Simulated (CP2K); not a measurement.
# PM6 run of CH5GeO2S (SMILES C[S](=O)(=O)[GeH2])

What is the energy difference between two shapes of CH5GeO2S at PM6? 

The calculation is run with CP2K 2026.2.

1 further run of the same task is left out (set aside as unsound or not needed).

## (1) The molecule

CH5GeO2S: 10 atoms, total charge 0, spin state doublet. As SMILES, `C[S](=O)(=O)[GeH2]`. The shape comes from GFN2-xTB, which is rough for such elements, and wasn't checked as a minimum. This is one conformer, not always the lowest.

Bond lengths: C1–S2 1.837 Å, S2–O3 1.455 Å, S2–O4 1.444 Å, S2–Ge5 2.333 Å, C1–H6 1.083 Å, C1–H7 1.082 Å, C1–H8 1.083 Å, Ge5–H9 1.577 Å, Ge5–H10 1.564 Å. Some angles: C1–S2–O3 106.9°, C1–S2–O4 107.3°, C1–S2–Ge5 114.9°, O3–S2–O4 117.8°, O3–S2–Ge5 90.3°, O4–S2–Ge5 118.7°, S2–C1–H6 106.8°, S2–C1–H7 107.1°, S2–C1–H8 107.6°, S2–Ge5–H9 90.8°.

## (2) Energy and gradient at PM6

molecule.xyz reads:

```xyz
10

C     -1.091090    -1.003220     0.264360
S      0.389750    -0.305690    -0.568940
O      1.505330    -0.457750     0.352130
O      0.494090    -0.939960    -1.861750
Ge     0.586760     2.015710    -0.440430
H     -0.888500    -2.053300     0.437570
H     -1.214910    -0.467070     1.196310
H     -1.934240    -0.870300    -0.401590
H      0.059710     1.999140     1.046190
H      2.093100     2.082430    -0.023860
```

calc.inp reads:

```
&GLOBAL
    PROJECT calc
    RUN_TYPE ENERGY_FORCE
    PRINT_LEVEL MEDIUM
&END GLOBAL

&FORCE_EVAL
    METHOD QUICKSTEP
    &DFT
        MULTIPLICITY 2
        SPIN_POLARIZED T
        &QS
            METHOD PM6
            EPS_DEFAULT 1.0E-10
            &SE
                &COULOMB
                    CUTOFF [angstrom] 50
                    RC_RANGE [angstrom] 0
                &END COULOMB
                &EXCHANGE
                    CUTOFF [angstrom] 50
                    RC_RANGE [angstrom] 0
                &END EXCHANGE
            &END SE
        &END QS
        &POISSON
            PERIODIC NONE
            POISSON_SOLVER ANALYTIC
        &END POISSON
        &SCF
            SCF_GUESS ATOMIC
            EPS_SCF 1.0E-07
            MAX_SCF 30
            &OT
                MINIMIZER DIIS
                PRECONDITIONER FULL_ALL
            &END OT
            &OUTER_SCF
                EPS_SCF 1.0E-07
                MAX_SCF 8
            &END OUTER_SCF
        &END SCF
        &PRINT
            &MOMENTS
                PERIODIC F
                REFERENCE COM
                MAX_MOMENT 1
            &END MOMENTS
            &MO_CUBES
                NLUMO 1
                NHOMO -1
                WRITE_CUBE F
            &END MO_CUBES
            &HIRSHFELD OFF
            &END HIRSHFELD
        &END PRINT
    &END DFT
    &SUBSYS
        &CELL
            ABC 14 14.1 13.1
            PERIODIC NONE
        &END CELL
        &TOPOLOGY
            COORD_FILE_NAME molecule.xyz
            COORD_FILE_FORMAT XYZ
            &CENTER_COORDINATES
            &END CENTER_COORDINATES
        &END TOPOLOGY
    &END SUBSYS
    &PRINT
        &FORCES ON
        &END FORCES
    &END PRINT
&END FORCE_EVAL
```

Run with:

```
OMP_NUM_THREADS=1 cp2k.psmp -i calc.inp > calc.out 2>&1
```

Log:

```text
CP2K| version string:                                       CP2K version 2026.2
[...]
 GLOBAL| Method name                                                        CP2K
[...]
 GLOBAL| Run type                                                   ENERGY_FORCE
[...]
                             - Atoms:                                         10
[...]
                             - Spherical basis functions:                     30
[...]
 Number of electrons:                                                         16
[...]
     1 OT DIIS     0.15E+00    0.0     0.15674311       -32.7777121905 -3.28E+01
[...]
    25 OT DIIS     0.15E+00    0.0     0.00000009       -37.6782378323 -8.04E-12
  *** SCF run converged in    25 steps ***
  Core-core repulsion energy [eV]:                           2214.85223079319121
  Core Hamiltonian energy [eV]:                             -1694.52387582425649
  Two-electron integral energy [eV]:                        -3091.21069532319416
  Electronic energy [eV]:                                   -3240.12922348585380
  Total energy [eV]:                                        -1025.27699269266236
  Atomic reference energy [eV]:                              1024.73960586152270
  Heat of formation [kcal/mol]:                               -12.39243570557615
[...]
 SE_DIPOLE| Moment [Debye]          3.56080919      -1.35675473      -2.68539598
 SE_DIPOLE| Derivative [a.u.]       0.00000000       0.00000000       0.00000000
 *** WARNING in qs_scf_post_se.F:140 :: Printing of MO cube files not ***
 *** implemented for Semi-Empirical method.                           ***
 ENERGY| Total FORCE_EVAL ( QS ) energy [hartree]            -37.678237832279628
 FORCES| Atomic forces [hartree/bohr]
 FORCES|   Atom     x               y               z               |f|
 FORCES|      1  3.34088727E-02  2.92214268E-02 -2.13037812E-02   4.92330748E-02
 FORCES|      2 -2.48110931E-03 -3.71447334E-03 -1.19151544E-02   1.27249408E-02
 FORCES|      3  2.83414172E-03 -3.73658499E-04  9.87563057E-03   1.02810534E-02
 FORCES|      4 -6.91929636E-03  4.61012223E-03  1.40549998E-03   8.43239700E-03
 FORCES|      5  1.00607883E-02 -3.62529297E-02  4.34834329E-02   5.75004636E-02
 FORCES|      6 -4.98724591E-03 -6.49161054E-03  3.64590215E-03   8.96137443E-03
 FORCES|      7 -7.92843507E-03 -3.83177056E-03  6.85841510E-03   1.11615593E-02
 FORCES|      8 -8.96197853E-03 -4.12200166E-03  2.17280469E-03   1.01009424E-02
 FORCES|      9 -5.96531586E-03  1.26347269E-02 -1.63916387E-02   2.15385035E-02
 FORCES|     10 -9.06042174E-03  8.32016835E-03 -1.78311111E-02   2.16625245E-02
 FORCES| Sum    -9.57567359E-16 -9.02056208E-17  1.24900090E-16
 FORCES| Total atomic force                                       9.69882639E-16
[...]
```

Run time: 1.2 s. Hardware: 1 thread of Arm Neoverse V1, shared host.

## (3) The distorted shape at the same level

molecule.xyz reads:

```xyz
10

C     -1.073370    -0.934167     0.257801
S      0.379640    -0.230614    -0.495510
O      1.624908    -0.529151     0.472100
O      0.711160    -0.948395    -1.809012
Ge     0.696470     2.107944    -0.222353
H     -1.013309    -2.068963     0.579765
H     -1.116132    -0.398904     1.439768
H     -1.990629    -0.969219    -0.360564
H      0.083464     1.984441     1.022355
H      1.997845     2.012731    -0.074059
```

calc.inp reads:

```
&FORCE_EVAL
 METHOD QUICKSTEP
 &DFT
  CHARGE 0
  MULTIPLICITY 2
  SPIN_POLARIZED T
  &QS
   METHOD PM6
   EPS_DEFAULT 1.0E-10
   &SE
    &COULOMB
     CUTOFF [angstrom] 50
     RC_RANGE [angstrom] 0
    &END
    &EXCHANGE
     CUTOFF [angstrom] 50
     RC_RANGE [angstrom] 0
    &END
   &END
  &END
  &POISSON
   PERIODIC NONE
   POISSON_SOLVER ANALYTIC
  &END
  &SCF
   SCF_GUESS ATOMIC
   EPS_SCF 1.0E-07
   MAX_SCF 30
   &OT ON
    MINIMIZER DIIS
    PRECONDITIONER FULL_ALL
   &END
   &OUTER_SCF
    EPS_SCF 1.0E-07
    MAX_SCF 8
   &END
  &END
  &PRINT
   &MOMENTS
    PERIODIC F
    REFERENCE COM
    MAX_MOMENT 1
   &END
   &MO_CUBES
    NLUMO 1
    NHOMO -1
    WRITE_CUBE F
   &END
   &HIRSHFELD OFF
   &END
  &END
 &END
 &SUBSYS
  &CELL
   ABC [angstrom] 14 14.2 13.2
   PERIODIC NONE
  &END
  &TOPOLOGY
   COORD_FILE_NAME molecule.xyz
   COORD_FILE_FORMAT XYZ
   &CENTER_COORDINATES
   &END
  &END
 &END
 &PRINT
  &FORCES ON
  &END
 &END
&END

&GLOBAL
 PROJECT_NAME calc
 RUN_TYPE ENERGY_FORCE
 PRINT_LEVEL MEDIUM
&END
```

Run with:

```
OMP_NUM_THREADS=1 cp2k.psmp calc.inp > calc.out
```

Log:

```text
CP2K| version string:                                       CP2K version 2026.2
[...]
 GLOBAL| Method name                                                        CP2K
[...]
 GLOBAL| Run type                                                   ENERGY_FORCE
[...]
                             - Atoms:                                         10
[...]
                             - Spherical basis functions:                     30
[...]
 Number of electrons:                                                         16
[...]
     1 OT DIIS     0.15E+00    0.0     0.15421071       -32.9668887446 -3.30E+01
[...]
    26 OT DIIS     0.15E+00    0.0     0.00000009       -37.6106988473  2.40E-10
  *** SCF run converged in    26 steps ***
  Core-core repulsion energy [eV]:                           2164.40272368645265
  Core Hamiltonian energy [eV]:                             -1691.26762437332582
  Two-electron integral energy [eV]:                        -2993.14852551894546
  Electronic energy [eV]:                                   -3187.84188713279855
  Total energy [eV]:                                        -1023.43916344634613
  Atomic reference energy [eV]:                              1024.73960586152270
  Heat of formation [kcal/mol]:                                29.98891689382629
[...]
 SE_DIPOLE| Moment [Debye]          5.89462145      -2.97290040      -2.86861591
 SE_DIPOLE| Derivative [a.u.]       0.00000000       0.00000000       0.00000000
 *** WARNING in qs_scf_post_se.F:140 :: Printing of MO cube files not ***
 *** implemented for Semi-Empirical method.                           ***
 ENERGY| Total FORCE_EVAL ( QS ) energy [hartree]            -37.610698846998631
 FORCES| Atomic forces [hartree/bohr]
 FORCES|   Atom     x               y               z               |f|
 FORCES|      1  1.35858995E-02  7.06066455E-03  6.30196424E-02   6.48529488E-02
 FORCES|      2  8.42569791E-02 -6.31731451E-02 -1.30100367E-02   1.06110065E-01
 FORCES|      3 -6.90148026E-02  2.54309929E-02 -3.27686682E-02   8.05205812E-02
 FORCES|      4 -3.13890686E-02  3.87555762E-02  4.78429544E-02   6.91101773E-02
 FORCES|      5 -7.79759415E-02 -4.03058479E-02 -4.43523637E-02   9.83460269E-02
 FORCES|      6  6.83669003E-03  3.47033606E-02 -1.33122260E-02   3.77925777E-02
 FORCES|      7 -8.23530942E-03 -2.99367219E-02 -6.96253515E-02   7.62346195E-02
 FORCES|      8  7.89988404E-03  9.74490886E-03  1.09802404E-02   1.66714455E-02
 FORCES|      9 -3.62579938E-02  1.15871858E-02  5.31117322E-02   6.53434089E-02
 FORCES|     10  1.10293663E-01  6.13302597E-03 -1.88592307E-03   1.10480147E-01
 FORCES| Sum    -1.40165657E-15 -1.11022302E-16  1.05471187E-15
 FORCES| Total atomic force                                       1.75766442E-15
[...]
```

Run time: 1.7 s. Hardware: 1 thread of Arm Neoverse V1, shared host.

## (4) Outcome

At PM6:

| quantity | value |
| --- | --- |
| first shape: total energy | -37.67824 Eh |
| first shape: dipole moment | 4.66 D |
| first shape: heat of formation at this unrelaxed shape | -12.4 kcal/mol |
| first shape: largest force on an atom | 2.957 eV/Å |
| distorted shape: total energy | -37.61070 Eh |
| distorted shape: dipole moment | 7.20 D |
| distorted shape: heat of formation at this unrelaxed shape | 30.0 kcal/mol |
| distorted shape: largest force on an atom | 5.681 eV/Å |
| energy change with the atoms displaced | 1.838 eV |

What this shows: With the atoms displaced the energy rises by 1.84 eV (177 kJ/mol). The first shape isn't relaxed at this level, so the change isn't measured from a minimum. The largest force (first shape) is 2.96 eV/Å: the shape isn't a stationary point for this species at this level.
